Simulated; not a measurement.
# RbSbO3: what a guessed cell relaxes into, part 2 of 3

Aim: relax a trial structure of RbSbO3 and see where it ends.

DFT PBE, scalar-relativistic, plane waves, PAW.

### Step 3. A loose first relaxation

Contents of input.yaml:

```yaml
crystal:
  lattice:
    - [2.96057948, -3.27980713, 0.0]
    - [2.96057948, 3.27980713, 0.0]
    - [0.0, 0.0, 4.17055564]
  atoms:
    - { symbol: Rb, position: [0.0, 0.0, 0.0] }
    - { symbol: Sb, position: [0.5, 0.5, 0.5] }
    - { symbol: O, position: [0.0, 0.0, 0.5] }
    - { symbol: O, position: [0.0, 0.5, 0.0] }
    - { symbol: O, position: [0.5, 0.0, 0.0] }
basis:
  ecutwfc: 420
kpoints:
  mp_grid: { grid: [4, 4, 4] }
hamiltonian:
  xc: pbe
scf:
  occupations: { method: gaussian, width: 0.1 }
  lower_state_search: "off"
output:
  forces: true
  stress: true
  eigenvalues: true
relax:
  adjacent_minimum: "off"
  f_tol: 0.04
  max_steps: 70
  cell: { stress_tol: 0.4 }
```

Run with:

```sh
> dft run input.yaml --threads 1 --pin off --max-ram 2560MiB --backend cpu --events-out ev --progress --plain --runs-dir out
```

What it wrote:

```text
Warning: RAYON_NUM_THREADS=1 ignored (pool sized by the plan → 1); use --threads N
Engine: dft, x86_64-unknown-linux-gnu
Pseudopotentials: kind: paw
Pseudopotential: Rb, paw, valence charge 9, recommended cutoff 420 eV (normal), Rb.paw
Pseudopotential: Sb, paw, valence charge 15, recommended cutoff 420 eV (normal), Sb.paw
Pseudopotential: O, paw, valence charge 6, recommended cutoff 420 eV (normal), O.paw
Functional definition: PBE
  parameter kappa = 0.804
  parameter beta = 0.06672455060314922
  exchange = pbe_x(kappa = kappa, mu = beta*pi^2/3)
  correlation = pbe_c(beta = beta)
Crystal: 5 atoms, lattice volume = 80.993 Å³
Basis set: ecut = 420 eV, 1567 PW (Γ), exchange–correlation on 60×60×60 points (8 copies of the dense FFT grid, shifted against one another)
Bands: 26, of which v1, the nominal top of the filled ones, is band 21 counted from 1 (20 counted from 0)
Symmetry: 8 space group operations
Space group: Cmmm (ITA 65), of the structure as read, at distance tolerance 4.3e-5 Å
k-points: 21 of 64
Non-local potential: Rb, projectors of the file, l = 0: 3, l = 1: 2, l = 2: 2
Non-local potential: Sb, projectors of the file, l = 0: 2, l = 1: 2, l = 2: 2, l = 3: 2
Non-local potential: O, projectors of the file, l = 0: 2, l = 1: 2, l = 2: 1
PAW form: soft (Blöchl's): semilocal exchange-correlation on the pseudo side does not see the compensation charge
PAW one-centre angular grid: Rb, 110 points (default); XC on 64 Gauss nodes
PAW one-centre angular grid: Sb, 590 points (default); XC on 64 Gauss nodes
PAW one-centre angular grid: O, 110 points (default); XC on 64 Gauss nodes
Initial density: superposition of atomic densities (neutral atoms: chi_scale 0, normalization atom), corrected by the library's trained network
Initial wavefunctions: pseudopotential atomic-orbital guess
Functional: x = pbe(κ = 0.804, μ = 0.2195149727645171), c = pbe(β = 0.06672455060314922)
SCF iter   1: F=—  HF=-11442.431768 eV  |F-HF|=—  |Δ(HF+E_count)|=         —  Δρ=2.01e-2  dr2=1.75e-1  ethr=1.77e-3  ⟨swp⟩=6.8  Hψ=2731  notcnv=0
preconditioner: auto → Kerker (q_TF=auto, 2.445 Å⁻¹)  [metal: Δε(μ)=0.025 eV  Ē_g=9.501 eV  σ=0.100 eV  W_gap=0.14  n_scr=22 (ndim 8)  ℏωp=22.6 eV  f_vac=0.000  D(μ)=4.28/eV (n_scr^D=36)]
SCF iter   2: F=—  HF=-11442.401141 eV  |F-HF|=—  |Δ(HF+E_count)|=   3.06e-2  Δρ=7.48e-3  dr2=2.96e-2  ethr=4.18e-4  ⟨swp⟩=1.4  Hψ=723  notcnv=0  defer=1
SCF iter   3: F=—  HF=-11442.394199 eV  |F-HF|=—  |Δ(HF+E_count)|=   6.94e-3  Δρ=2.87e-3  dr2=7.98e-3  ethr=7.04e-5  ⟨swp⟩=2.5  Hψ=831  notcnv=0  defer=1
SCF iter   4: F=—  HF=-11442.393938 eV  |F-HF|=—  |Δ(HF+E_count)|=   2.61e-4  Δρ=2.32e-3  dr2=3.21e-3  ethr=1.90e-5  ⟨swp⟩=1.6  Hψ=639  notcnv=0  defer=1
SCF iter   5: F=—  HF=-11442.393624 eV  |F-HF|=—  |Δ(HF+E_count)|=   3.14e-4  Δρ=1.14e-3  dr2=8.84e-4  ethr=7.64e-6  ⟨swp⟩=1.0  Hψ=533  notcnv=0  defer=1
SCF iter   6: F=—  HF=-11442.393537 eV  |F-HF|=—  |Δ(HF+E_count)|=   8.77e-5  Δρ=2.73e-4  dr2=5.55e-5  ethr=2.10e-6  ⟨swp⟩=1.0  Hψ=533  notcnv=0  defer=1
SCF iter   7: F=—  HF=-11442.393346 eV  |F-HF|=—  |Δ(HF+E_count)|=   1.91e-4  Δρ=1.07e-4  dr2=8.66e-6  ethr=1.32e-7  ⟨swp⟩=2.5  Hψ=979  notcnv=0  defer=1
SCF iter   8: F=—  HF=-11442.393345 eV  |F-HF|=—  |Δ(HF+E_count)|=   3.63e-7  Δρ=1.42e-5  dr2=1.48e-7  ethr=2.06e-8  ⟨swp⟩=1.0  Hψ=533  notcnv=0  defer=1
SCF iter   9: F=-11442.393345 eV  HF=-11442.393345 eV  |F-HF|=9.22e-10  |Δ(HF+E_count)|=   1.04e-8  Δρ=2.87e-6  dr2=8.78e-9  ethr=2.38e-10  ⟨swp⟩=8.6  Hψ=2316  notcnv=0
SCF 1 converged in 9 iterations: F = -11442.393345 eV  dr2 = 8.78e-9
relax step   1: F+E_penalty+E_count = -11442.39334537 eV  Δ(F+E_penalty+E_count) = +0.000e0 eV  max|allowed force component| = 2.019e-29 eV/Å  Δτ_max = 0.0000 Å  P = +4.663 GPa  Ω = 80.993 Å³  (9 SCF iters, dr2 threshold 1.00e-7 eV, accepted)
Crystal: 5 atoms, lattice volume = 85.925 Å³
Basis set: ecut = 420 eV, 1695 PW (Γ), exchange–correlation on 60×60×60 points (8 copies of the dense FFT grid, shifted against one another)
Initial density: handed on by an earlier stage of this run
Initial wavefunctions: those handed on with the density
iter 1 solved again at ethr=9.55e-5 eV; its pass at ethr=3.10e-3 eV (dr2=4.01e-2 eV) is discarded
SCF iter   1: F=—  HF=-11442.464726 eV  |F-HF|=—  |Δ(HF+E_count)|=         —  Δρ=6.77e-3  dr2=4.05e-2  ethr=9.55e-5  ⟨swp⟩=1.9  Hψ=3034  notcnv=0
preconditioner: auto → Kerker (q_TF=auto, 2.421 Å⁻¹)  [metal: Δε(μ)=0.019 eV  Ē_g=9.211 eV  σ=0.100 eV  W_gap=0.10  n_scr=22 (ndim 8)  ℏωp=21.9 eV  f_vac=0.000  D(μ)=5.15/eV (n_scr^D=56)]
SCF iter   2: F=—  HF=-11442.460792 eV  |F-HF|=—  |Δ(HF+E_count)|=   3.93e-3  Δρ=3.16e-3  dr2=1.06e-2  ethr=9.55e-5  ⟨swp⟩=1.0  Hψ=546  notcnv=0
SCF iter   3: F=—  HF=-11442.459802 eV  |F-HF|=—  |Δ(HF+E_count)|=   9.90e-4  Δρ=4.67e-4  dr2=2.53e-4  ethr=2.53e-5  ⟨swp⟩=2.1  Hψ=714  notcnv=0
SCF iter   4: F=—  HF=-11442.459771 eV  |F-HF|=—  |Δ(HF+E_count)|=   3.07e-5  Δρ=1.29e-4  dr2=2.71e-5  ethr=6.01e-7  ⟨swp⟩=2.4  Hψ=800  notcnv=0
SCF iter   5: F=—  HF=-11442.459776 eV  |F-HF|=—  |Δ(HF+E_count)|=   5.43e-6  Δρ=4.29e-5  dr2=2.60e-6  ethr=6.45e-8  ⟨swp⟩=2.0  Hψ=616  notcnv=0
SCF iter   6: F=-11442.459777 eV  HF=-11442.459777 eV  |F-HF|=1.18e-7  |Δ(HF+E_count)|=   9.78e-7  Δρ=1.74e-5  dr2=4.53e-7  ethr=1.19e-9  ⟨swp⟩=7.4  Hψ=2621  notcnv=0
SCF 2 converged in 6 iterations: F = -11442.459777 eV  dr2 = 4.53e-7
relax step   2: F+E_penalty+E_count = -11442.45977732 eV  Δ(F+E_penalty+E_count) = -6.643e-2 eV  max|allowed force component| = 1.941e-29 eV/Å  Δτ_max = 0.0000 Å  P = +0.008 GPa  Ω = 85.925 Å³  energy of the carried Pulay correction = -1.330e-2 eV  (6 SCF iters, dr2 threshold 5.00e-7 eV, accepted)
Crystal: 5 atoms, lattice volume = 86.057 Å³
Basis set: ecut = 420 eV, 1679 PW (Γ), exchange–correlation on 60×60×60 points (8 copies of the dense FFT grid, shifted against one another)
iter 1 solved again at ethr=1.07e-6 eV; its pass at ethr=3.10e-3 eV (dr2=4.51e-4 eV) is discarded
SCF iter   1: F=—  HF=-11442.461697 eV  |F-HF|=—  |Δ(HF+E_count)|=         —  Δρ=1.22e-3  dr2=4.71e-4  ethr=1.07e-6  ⟨swp⟩=2.5  Hψ=3419  notcnv=0
preconditioner: auto → Kerker (q_TF=auto, 2.421 Å⁻¹)  [metal: Δε(μ)=0.009 eV  Ē_g=9.205 eV  σ=0.100 eV  W_gap=0.05  n_scr=18 (ndim 8)  ℏωp=21.9 eV  f_vac=0.000  D(μ)=5.11/eV (n_scr^D=48)]
SCF iter   2: F=—  HF=-11442.461546 eV  |F-HF|=—  |Δ(HF+E_count)|=   1.51e-4  Δρ=5.29e-4  dr2=8.79e-5  ethr=1.07e-6  ⟨swp⟩=1.0  Hψ=546  notcnv=0
SCF iter   3: F=—  HF=-11442.461537 eV  |F-HF|=—  |Δ(HF+E_count)|=   9.42e-6  Δρ=8.23e-5  dr2=5.51e-6  ethr=2.09e-7  ⟨swp⟩=1.8  Hψ=776  notcnv=0
SCF iter   4: F=—  HF=-11442.461538 eV  |F-HF|=—  |Δ(HF+E_count)|=   1.60e-6  Δρ=2.04e-5  dr2=6.37e-7  ethr=1.31e-8  ⟨swp⟩=2.6  Hψ=825  notcnv=0
iter 5 did not close the SCF: its close was put off for the readings that it lacked (scf_convergence_deferred on its scf_iter line)
SCF iter   5: F=-11442.461538 eV  HF=-11442.461538 eV  |F-HF|=1.57e-8  |Δ(HF+E_count)|=   2.08e-7  Δρ=6.94e-6  dr2=7.21e-8  ethr=1.52e-9  ⟨swp⟩=2.0  Hψ=725  notcnv=0
SCF iter   6: F=-11442.461538 eV  HF=-11442.461538 eV  |F-HF|=4.93e-10  |Δ(HF+E_count)|=   7.68e-9  Δρ=2.46e-6  dr2=1.01e-8  ethr=1.72e-10  ⟨swp⟩=3.5  Hψ=1952  notcnv=0
SCF 3 converged in 6 iterations: F = -11442.461538 eV  dr2 = 1.01e-8
relax step   3: F+E_penalty+E_count = -11442.46153835 eV  Δ(F+E_penalty+E_count) = -1.761e-3 eV  max|allowed force component| = 3.163e-29 eV/Å  Δτ_max = 0.0000 Å  P = -0.137 GPa  Ω = 86.057 Å³  energy of the carried Pulay correction = -1.367e-2 eV  (6 SCF iters, dr2 threshold 5.00e-7 eV, accepted)
Crystal: 5 atoms, lattice volume = 85.931 Å³
Basis set: ecut = 420 eV, 1675 PW (Γ), exchange–correlation on 60×60×60 points (8 copies of the dense FFT grid, shifted against one another)
iter 1 solved again at ethr=1.83e-6 eV; its pass at ethr=3.10e-3 eV (dr2=7.71e-4 eV) is discarded
SCF iter   1: F=—  HF=-11442.463452 eV  |F-HF|=—  |Δ(HF+E_count)|=         —  Δρ=1.78e-3  dr2=7.75e-4  ethr=1.83e-6  ⟨swp⟩=2.7  Hψ=3455  notcnv=0
preconditioner: auto → Kerker (q_TF=auto, 2.421 Å⁻¹)  [metal: Δε(μ)=0.013 eV  Ē_g=9.224 eV  σ=0.100 eV  W_gap=0.07  n_scr=18 (ndim 8)  ℏωp=21.9 eV  f_vac=0.000  D(μ)=4.94/eV (n_scr^D=48)]
SCF iter   2: F=—  HF=-11442.463318 eV  |F-HF|=—  |Δ(HF+E_count)|=   1.34e-4  Δρ=8.50e-4  dr2=2.15e-4  ethr=1.83e-6  ⟨swp⟩=1.0  Hψ=546  notcnv=0
SCF iter   3: F=—  HF=-11442.463183 eV  |F-HF|=—  |Δ(HF+E_count)|=   1.35e-4  Δρ=9.66e-5  dr2=9.94e-6  ethr=5.12e-7  ⟨swp⟩=2.2  Hψ=806  notcnv=0
SCF iter   4: F=—  HF=-11442.463185 eV  |F-HF|=—  |Δ(HF+E_count)|=   2.21e-6  Δρ=2.56e-5  dr2=1.09e-6  ethr=2.37e-8  ⟨swp⟩=2.5  Hψ=772  notcnv=0
iter 5 did not close the SCF: its close was put off for the readings that it lacked (scf_convergence_deferred on its scf_iter line)
SCF iter   5: F=-11442.463185 eV  HF=-11442.463185 eV  |F-HF|=1.45e-8  |Δ(HF+E_count)|=   1.93e-7  Δρ=8.10e-6  dr2=1.29e-7  ethr=2.59e-9  ⟨swp⟩=2.0  Hψ=727  notcnv=0
SCF iter   6: F=-11442.463185 eV  HF=-11442.463185 eV  |F-HF|=1.77e-9  |Δ(HF+E_count)|=   1.08e-8  Δρ=3.36e-6  dr2=1.42e-8  ethr=3.07e-10  ⟨swp⟩=3.8  Hψ=2187  notcnv=0
SCF 4 converged in 6 iterations: F = -11442.463185 eV  dr2 = 1.42e-8
relax step   4: F+E_penalty+E_count = -11442.46318530 eV  Δ(F+E_penalty+E_count) = -1.647e-3 eV  max|allowed force component| = 2.019e-29 eV/Å  Δτ_max = 0.0000 Å  P = -0.107 GPa  Ω = 85.931 Å³  energy of the carried Pulay correction = -1.340e-2 eV  (6 SCF iters, dr2 threshold 4.39e-7 eV, accepted)
Basis set: ecut = 420 eV, 1675 PW (Γ), exchange–correlation on 64×64×60 points (8 copies of the dense FFT grid, shifted against one another)
Initial wavefunctions: pseudopotential atomic-orbital guess (no wavefunctions were taken with the density)
iter 1 solved again at ethr=3.73e-7 eV; its pass at ethr=3.10e-3 eV (dr2=1.57e-4 eV) is discarded
SCF iter   1: F=—  HF=-11442.487359 eV  |F-HF|=—  |Δ(HF+E_count)|=         —  Δρ=6.98e-4  dr2=7.53e-5  ethr=3.73e-7  ⟨swp⟩=3.7  Hψ=4467  notcnv=0
preconditioner: auto → Kerker (q_TF=auto, 2.421 Å⁻¹)  [metal: Δε(μ)=0.011 eV  Ē_g=9.225 eV  σ=0.100 eV  W_gap=0.06  n_scr=18 (ndim 8)  ℏωp=21.9 eV  f_vac=0.000  D(μ)=4.98/eV (n_scr^D=48)]
SCF iter   2: F=—  HF=-11442.487491 eV  |F-HF|=—  |Δ(HF+E_count)|=   1.32e-4  Δρ=3.34e-4  dr2=1.20e-5  ethr=1.79e-7  ⟨swp⟩=2.2  Hψ=765  notcnv=0
SCF iter   3: F=—  HF=-11442.487581 eV  |F-HF|=—  |Δ(HF+E_count)|=   9.09e-5  Δρ=5.63e-5  dr2=7.42e-7  ethr=2.85e-8  ⟨swp⟩=2.0  Hψ=864  notcnv=0
SCF iter   4: F=—  HF=-11442.487583 eV  |F-HF|=—  |Δ(HF+E_count)|=   1.98e-6  Δρ=6.70e-6  dr2=2.99e-8  ethr=1.77e-9  ⟨swp⟩=2.0  Hψ=844  notcnv=0
SCF iter   5: F=—  HF=-11442.487583 eV  |F-HF|=—  |Δ(HF+E_count)|=   8.33e-9  Δρ=1.76e-6  dr2=3.88e-9  ethr=7.13e-11  ⟨swp⟩=2.2  Hψ=824  notcnv=0
SCF iter   6: F=-11442.487583 eV  HF=-11442.487583 eV  |F-HF|=3.46e-11  |Δ(HF+E_count)|=   1.36e-9  Δρ=5.38e-7  dr2=3.11e-10  ethr=7.62e-12  ⟨swp⟩=5.8  Hψ=2216  notcnv=0
SCF 5 converged in 6 iterations: F = -11442.487583 eV  dr2 = 3.11e-10
relax step   5: F+E_penalty+E_count = -11442.48758343 eV  Δ(F+E_penalty+E_count) = -2.440e-2 eV  max|allowed force component| = 4.039e-29 eV/Å  Δτ_max = 0.0000 Å  P = +0.319 GPa  Ω = 85.931 Å³  stress off target by 7.61e-1 GPa  SCF on the basis re-selected at this cell (its energy is not comparable with the rows above)  (6 SCF iters)
basis re-selected at this cell: Δ(F+E_penalty+E_count) = -2.440e-2 eV, ΔP = +0.426 GPa vs the last step (what re-selecting the basis moved, of the pressure what is left beyond the Pulay correction that the steps carried, after the strain that the cell walked since its last selection, with what the two solves' SCF thresholds leave and, on support functions, any second-order correction that the steps lacked; it is no measure of the basis error at this ecutwfc). The dense FFT grid was sized anew with the basis: this SCF ran on 32×32×30 points, the steps before it on 30×30×30, so part of this shift can come from that change (see relax.cell in the input reference). This SCF's stress stands 7.61e-1 GPa from its target on what of the cell is left free (relax.cell.stress_tol is 4.00e-1 GPa) and its largest allowed force component is 4.04e-29 eV/Å (relax.f_tol is 4.00e-2 eV/Å): not within both, so this SCF does not close the relaxation
Crystal: 5 atoms, lattice volume = 86.293 Å³
Basis set: ecut = 420 eV, 1673 PW (Γ), exchange–correlation on 64×64×60 points (8 copies of the dense FFT grid, shifted against one another)
iter 1 solved again at ethr=1.24e-5 eV; its pass at ethr=3.10e-3 eV (dr2=5.21e-3 eV) is discarded
SCF iter   1: F=—  HF=-11442.489962 eV  |F-HF|=—  |Δ(HF+E_count)|=         —  Δρ=2.83e-3  dr2=5.14e-3  ethr=1.24e-5  ⟨swp⟩=1.8  Hψ=3199  notcnv=0
preconditioner: auto → Kerker (q_TF=auto, 2.420 Å⁻¹)  [metal: Δε(μ)=0.017 eV  Ē_g=9.215 eV  σ=0.100 eV  W_gap=0.09  n_scr=18 (ndim 8)  ℏωp=21.9 eV  f_vac=0.000  D(μ)=4.85/eV (n_scr^D=48)]
SCF iter   2: F=—  HF=-11442.489443 eV  |F-HF|=—  |Δ(HF+E_count)|=   5.18e-4  Δρ=1.42e-3  dr2=1.49e-3  ethr=1.22e-5  ⟨swp⟩=1.0  Hψ=546  notcnv=0
SCF iter   3: F=—  HF=-11442.489233 eV  |F-HF|=—  |Δ(HF+E_count)|=   2.11e-4  Δρ=1.38e-4  dr2=3.56e-5  ethr=3.54e-6  ⟨swp⟩=1.3  Hψ=556  notcnv=0
SCF iter   4: F=—  HF=-11442.489149 eV  |F-HF|=—  |Δ(HF+E_count)|=   8.34e-5  Δρ=5.63e-5  dr2=4.37e-6  ethr=8.48e-8  ⟨swp⟩=2.4  Hψ=921  notcnv=0
SCF iter   5: F=—  HF=-11442.489149 eV  |F-HF|=—  |Δ(HF+E_count)|=   5.72e-7  Δρ=2.12e-5  dr2=7.98e-7  ethr=1.04e-8  ⟨swp⟩=2.1  Hψ=850  notcnv=0
SCF iter   6: F=-11442.489149 eV  HF=-11442.489149 eV  |F-HF|=9.35e-10  |Δ(HF+E_count)|=   7.28e-8  Δρ=7.63e-6  dr2=8.67e-8  ethr=1.19e-9  ⟨swp⟩=6.7  Hψ=2397  notcnv=0
SCF 6 converged in 6 iterations: F = -11442.489149 eV  dr2 = 8.67e-8
relax step   6: F+E_penalty+E_count = -11442.48914862 eV  Δ(F+E_penalty+E_count) = -1.565e-3 eV  max|allowed force component| = 3.155e-30 eV/Å  Δτ_max = 0.0000 Å  P = +0.036 GPa  Ω = 86.293 Å³  energy of the carried Pulay correction = -1.026e-3 eV  (6 SCF iters, dr2 threshold 5.00e-7 eV, accepted)
iter 1 solved again at ethr=2.57e-7 eV; its pass at ethr=3.10e-3 eV (dr2=1.08e-4 eV) is discarded
SCF iter   1: F=—  HF=-11442.490721 eV  |F-HF|=—  |Δ(HF+E_count)|=         —  Δρ=1.16e-4  dr2=1.40e-6  ethr=2.57e-7  ⟨swp⟩=4.0  Hψ=4583  notcnv=0
preconditioner: auto → Kerker (q_TF=auto, 2.420 Å⁻¹)  [metal: Δε(μ)=0.016 eV  Ē_g=9.220 eV  σ=0.100 eV  W_gap=0.09  n_scr=18 (ndim 8)  ℏωp=21.9 eV  f_vac=0.000  D(μ)=4.86/eV (n_scr^D=48)]
SCF iter   2: F=—  HF=-11442.490670 eV  |F-HF|=—  |Δ(HF+E_count)|=   5.08e-5  Δρ=5.82e-5  dr2=2.96e-7  ethr=3.34e-9  ⟨swp⟩=2.0  Hψ=920  notcnv=0
SCF iter   3: F=—  HF=-11442.490683 eV  |F-HF|=—  |Δ(HF+E_count)|=   1.29e-5  Δρ=1.20e-5  dr2=3.05e-8  ethr=7.05e-10  ⟨swp⟩=2.0  Hψ=860  notcnv=0
SCF iter   4: F=—  HF=-11442.490684 eV  |F-HF|=—  |Δ(HF+E_count)|=   4.61e-7  Δρ=1.96e-6  dr2=7.34e-9  ethr=7.26e-11  ⟨swp⟩=2.0  Hψ=855  notcnv=0
iter 5 did not close the SCF: its close was put off for the readings that it lacked (scf_convergence_deferred on its scf_iter line)
SCF iter   5: F=-11442.490684 eV  HF=-11442.490684 eV  |F-HF|=8.00e-11  |Δ(HF+E_count)|=   1.83e-9  Δρ=8.29e-7  dr2=1.59e-9  ethr=1.75e-11  ⟨swp⟩=2.0  Hψ=676  notcnv=0
SCF iter   6: F=-11442.490684 eV  HF=-11442.490684 eV  |F-HF|=2.73e-11  |Δ(HF+E_count)|=  3.67e-10  Δρ=1.68e-7  dr2=4.26e-11  ethr=3.78e-12  ⟨swp⟩=3.4  Hψ=2100  notcnv=0
SCF 7 converged in 6 iterations: F = -11442.490684 eV  dr2 = 4.26e-11
relax step   7: F+E_penalty+E_count = -11442.49068368 eV  Δ(F+E_penalty+E_count) = -1.535e-3 eV  max|allowed force component| = 2.027e-29 eV/Å  Δτ_max = 0.0000 Å  P = +0.051 GPa  Ω = 86.293 Å³  stress off target by 2.90e-1 GPa  SCF on the basis re-selected at this cell (its energy is not comparable with the rows above)  (6 SCF iters)
basis re-selected at this cell: Δ(F+E_penalty+E_count) = -1.535e-3 eV, ΔP = +0.015 GPa vs the last step (what re-selecting the basis moved, of the pressure what is left beyond the Pulay correction that the steps carried, after the strain that the cell walked since its last selection, with what the two solves' SCF thresholds leave and, on support functions, any second-order correction that the steps lacked; it is no measure of the basis error at this ecutwfc). This SCF's stress stands 2.90e-1 GPa from its target on what of the cell is left free (relax.cell.stress_tol is 4.00e-1 GPa) and its largest allowed force component is 2.03e-29 eV/Å (relax.f_tol is 4.00e-2 eV/Å): within both
SCF converged after 6 iterations
Free energy (F): -11442.490684 eV
Harris-Foulkes:  -11442.490684 eV  (|F-HF|=2.73e-11)
Internal energy: -11442.466377 eV  (E = F + TS)
E sigma→0 (E₀):  -11442.478530 eV
Entropy (-TS):   -0.024307 eV (-4.861 meV/atom)
Fermi energy:    6.191629 eV
--- Per-component energies (eV) ---
  E_band       = -283.960257
  E_kinetic    = 911.575136
  E_local      = -2971.137635  (includes V_loc(G=0)·N_el)
  E_nonlocal   = 678.659676
  E_hartree    = 1117.344835
  E_xc         = -486.121509
  E_vxc        = -509.788475  (∫ρ·V_xc dr)
  E_paw        = -7660.509549  (= ΣΔE_a)
  E_vpaw       = -627.965393  (= ΣTr[D̂ρ^β])
  E_aug_tail   = 0.006853  (compensation charges beyond the density's cutoff)
  E_ewald      = -3032.284183
  E_smearing   = -0.024307  (= −TS)
  E_closure    = 0.000000  (closes the sum)
  Σ components = -11442.490684   (vs F -11442.490684, Δ=0.00e0)
--- Forces (eV/Å), atoms counted from 1 ---
  atom   1  Rb     0.00000000     0.00000000     0.00000000
  atom   2  Sb     0.00000000     0.00000000     0.00000000
  atom   3  O     -0.00000000     0.00000000     0.00000000
  atom   4  O     -0.00000000     0.00000000     0.00000000
  atom   5  O      0.00000000    -0.00000000     0.00000000
  max |Σ_I F_I| component: 2.48e-29 eV/Å
--- Stress (GPa, compression-positive) ---
        0.089506       0.000000       0.000000
        0.000000      -0.227583       0.000000
        0.000000       0.000000       0.290193
  P = ⅓ Tr σ = 0.0507 GPa (0.507 kbar)
--- Band table (eV; the first three rows and the last of 21) ---
  k-point 0: bands = ["-24.1498", "-24.1490", "-24.1402", "-24.1340", "-24.1326", "-18.3517", "-10.1956", "-9.8170", "-9.6003", "-4.1139", "-3.1639", "-3.1630", "-2.4270", "4.0146", "4.0305", "4.2228", "4.8533", "4.8738", "5.1105", "7.0416", "7.0870", "8.0104", "8.4373", "8.5114", "8.6969", "13.1978"]
  k-point 1: bands = ["-24.1497", "-24.1489", "-24.1381", "-24.1346", "-24.1332", "-18.2595", "-10.8261", "-9.8095", "-9.6661", "-3.0886", "-3.0835", "-2.6433", "-2.3438", "3.9285", "4.0179", "4.5115", "4.7129", "4.8122", "4.9142", "6.1291", "7.0503", "7.0899", "7.3202", "7.9919", "8.0944", "14.3611"]
  k-point 2: bands = ["-24.1496", "-24.1488", "-24.1360", "-24.1351", "-24.1337", "-18.1609", "-11.3879", "-9.8019", "-9.6507", "-3.0097", "-2.9997", "-2.6260", "-0.2142", "3.6397", "3.7081", "3.8552", "4.7329", "4.7975", "4.9226", "5.4902", "5.6102", "7.1123", "7.1553", "7.4725", "7.6188", "15.2566"]
  k-point 20: bands = ["-24.1504", "-24.1466", "-24.1357", "-24.1352", "-24.1343", "-18.0301", "-11.3485", "-10.3205", "-10.2833", "-2.2341", "-0.9079", "-0.8541", "-0.1602", "2.2424", "2.2601", "2.2810", "3.5007", "4.2831", "4.7641", "5.5253", "5.5342", "5.5607", "8.3457", "8.4076", "8.4154", "15.0438"]
--- Relaxed structure (5 steps of the walk, 5 accepted, 2 SCFs on fresh bases) ---
  F+E_penalty+E_count = -11442.49068368 eV   max|allowed force component| = 2.027e-29 eV/Å   (the final SCF, on the basis selected at the relaxed cell)
  cell:  # Å, volume = 86.2929 Å³
    - [3.1773317393357985, -3.2424445418937546, 0.0]
    - [3.1773317393357985, 3.2424445418937546, 0.0]
    - [0.0, 0.0, 4.188031020572086]
  atoms:
    - { symbol: Rb, position: [-2.4450459476228673e-87, -2.4450459476228673e-87, 0.0] }
    - { symbol: Sb, position: [0.5, 0.5, 0.5] }
    - { symbol: O, position: [-2.4450459476228673e-87, -2.4450459476228673e-87, 0.5] }
    - { symbol: O, position: [0.0, 0.5, 0.0] }
    - { symbol: O, position: [0.5, 0.0, 0.0] }
```

It took 16 s on 1 thread of AMD EPYC 7R32 (Zen 2), shared host; peak memory 0.39 GiB.

The steps of the relaxation:

```csv
step,energy from step 1 (eV/cell),largest force component (eV/Å),pressure (GPa),volume (Å³)
1,0.0000,0.0000,4.66,80.99
2,-0.0664,0.0000,0.01,85.93
3,-0.0682,0.0000,-0.14,86.06
4,-0.0698,0.0000,-0.11,85.93
5,-0.0942,0.0000,0.32,85.93
6,-0.0958,0.0000,0.04,86.29
7,-0.0973,0.0000,0.05,86.29
```

Step 1 is the start. Steps 5, 7 each repeat the geometry before them on a plane-wave basis chosen anew, so the energy can jump there without any move.

Lengths and angles in the start's conventional setting:

|  | before | after | change |
| --- | --- | --- | --- |
| a (Å) | 5.921 | 6.355 | +7.3 % |
| b (Å) | 6.560 | 6.485 | -1.1 % |
| c (Å) | 4.171 | 4.188 | +0.4 % |
| volume (Å³/atom) | 16.20 | 17.26 | +6.5 % |
| shortest distance (Å) | 2.085 | 2.094 | +0.4 % |
| space group (0.01 Å) | Cmmm | Cmmm | same |

The run keeps the 8 symmetry operations of the start, so it could not have lowered the symmetry.

(Part 2 of 3 ends here.)
